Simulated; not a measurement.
# CClCuO: the cost of one run

Program: an electronic-structure code. Level of theory: the levels named in each step. These are calculated values, not measurements.

## (1) Starting point

Bond lengths: O1–C2 1.135 Å, C2–Cu3 1.757 Å, Cu3–Cl4 2.002 Å. Angles: O1–C2–Cu3 180.0°, C2–Cu3–Cl4 180.0°.

Coordinates:

```xyz
4

O     0.0000    0.0000   -2.2308
C     0.0000    0.0000   -1.0953
Cu    0.0000    0.0000    0.6621
Cl    0.0000    0.0000    2.6639
```

## (2) A rough first relaxation, PBE-D4/def2-SVP

This run stands in another session on the same molecule. It ended at:

```xyz
4

O     0.0000    0.0000   -2.2754
C     0.0000    0.0000   -1.1261
Cu    0.0000    0.0000    0.6577
Cl    0.0000    0.0000    2.7438
```

## (3) Relaxation, PBE0-D4/def2-TZVPP

This run stands in another session on the same molecule. It ended at:

```xyz
4

O     0.0000    0.0000   -2.2639
C     0.0000    0.0000   -1.1394
Cu    0.0000    0.0000    0.6658
Cl    0.0000    0.0000    2.7374
```

## (4) Frequencies, PBE0-D4/def2-TZVPP

Contents of input.yaml:

```yaml
crystal:
  periodic: [false, false, false]
  atoms:
    - { symbol: O, position_ang: [0.0, 0.0, -2.26388178] }
    - { symbol: C, position_ang: [0.0, 0.0, -1.13939956] }
    - { symbol: Cu, position_ang: [0.0, 0.0, 0.66583641] }
    - { symbol: Cl, position_ang: [0.0, 0.0, 2.73744493] }
basis:
  gaussian: { orbitals: def2-TZVPP }
hamiltonian:
  xc: pbe0
  dispersion: d4
phonons: {}
```

Launch:

```
dft run input.yaml --threads 4 --pin off --max-ram 10240MiB --backend cpu --events-out ev --progress --plain --runs-dir out
```

What time and memory should one allow on 4 threads of Intel Xeon Platinum 8488C (Sapphire Rapids), shared host?

About 37 s, with a peak of 0.46 GiB.
